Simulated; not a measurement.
Debugging a ladder of methods at one geometry of C₂H₄GeO, SMILES C#[C][GeH2][OH] (unnamed code's Python interface).

`run_methods.py`
```python
"""One geometry of C2H4GeO, method by method."""

from pathlib import Path

import dft as az
import numpy as np

GEOMETRY = """
C    -0.56440    1.90190   -1.18440
C    -0.20900    1.00400   -0.56240
Ge    0.40200   -0.46860    0.42190
O    -0.70240   -1.77500    0.39080
H    -0.96870    2.76500   -1.77130
H     0.67630   -0.01950    1.90250
H     1.79180   -0.96970   -0.17800
H    -0.33340   -2.49520    0.92510
"""


def main() -> None:
    mol = az.Crystal.molecule()
    for line in GEOMETRY.strip().splitlines():
        symbol, *xyz = line.split()
        mol = mol.atom(symbol, [float(v) for v in xyz])

    model = mol.calculation().basis(gaussian="def2-SVPX")

    print("functional    E (Ha)        dipole (D)   HOMO (eV)  LUMO (eV)")
    for name in ["hse06", "revpbe", "b3lyp", "pbe", "blyp", "hf"]:
        r = model.functional(name).forces().orbitals().run(threads=1, pin="off", runs_dir="runs").report
        lines = Path(r["orbitals_path"]).read_text().splitlines()
        field_of = lambda key: [line.split("=")[1].strip() for line in lines if line.startswith(key)]
        orbitals = [(27.211386 * float(e), s, float(n)) for e, s, n in zip(field_of("Ene="), field_of("Spin="), field_of("Occup="))]
        homo = max(e for e, _, n in orbitals if n > 0.5)
        lumo = min(e for e, _, n in orbitals if n < 0.5)
        dipole = 4.803205 * np.linalg.norm(r["charge_distribution"]["dipole_moment_e_ang"])
        print(f"{name:10s} {r['free_energy_ev'] / 27.211386246:14.6f} {dipole:9.3f} {homo:11.3f} {lumo:10.3f}")


if __name__ == "__main__":
    main()
```

`python run_methods.py` gives:
```text
functional    E (Ha)        dipole (D)   HOMO (eV)  LUMO (eV)
Traceback (most recent call last):
  File "run_methods.py", line 41, in <module>
    main()
    ~~~~^^
  File "run_methods.py", line 30, in main
    r = model.functional(name).forces().orbitals().run(threads=1, pin="off", runs_dir="runs").report
        ~~~~~~~~~~~~~~~~~~~~~~~~~~~~~~~~~~~~~~~~~~~~~~^^^^^^^^^^^^^^^^^^^^^^^^^^^^^^^^^^^^^^^
  ...
dft.GaussianBasisError: pseudopotentials/gaussian/def2-svpx.bse can't be read: No such file or directory (os error 2)
```
(Library frames cut from the traceback.)

Why does it end like this?

The fault: the library has no basis set of that name. Mended:

```diff
--- before
+++ after
@@ -25,3 +25,3 @@
 
-    model = mol.calculation().basis(gaussian="def2-SVPX")
+    model = mol.calculation().basis(gaussian="def2-SVP")
```

After the fix:

```console
$ python run_methods.py
functional    E (Ha)        dipole (D)   HOMO (eV)  LUMO (eV)
hse06        -2229.942465     0.761      -7.720     -0.390
revpbe       -2230.180532     0.649      -6.636     -0.831
b3lyp        -2230.437277     0.737      -7.856     -0.221
pbe          -2229.884586     0.676      -6.662     -0.925
blyp         -2230.392487     0.655      -6.528     -0.785
hf           -2227.851344     0.878     -11.241      3.455
```

Total energies depend on the basis set; only differences at equal settings carry meaning. The geometry is a force-field or estimated start, not a minimum of this method, and the basis set is short of its limit. A lower total doesn't mark the better method: functionals have no common bound, and MP2 and coupled cluster aren't variational. b3lyp holds the VWN-RPA fit, as in Gaussian; the form of ORCA and Turbomole is b3lyp5. Levels such as HOMO and LUMO are orbital energies: with these approximate functionals they aren't the ionisation energy and electron affinity, and their gap isn't the fundamental gap. hse06 follows the composition of plane-wave codes, whose totals differ by tens of mHa, up to about 0.1 Ha, from the form usual in Gaussian-basis programs (wpbeh). The whole script took 14 s on 1 thread of Arm Neoverse V2, on a shared host, peak memory 0.26 GiB.
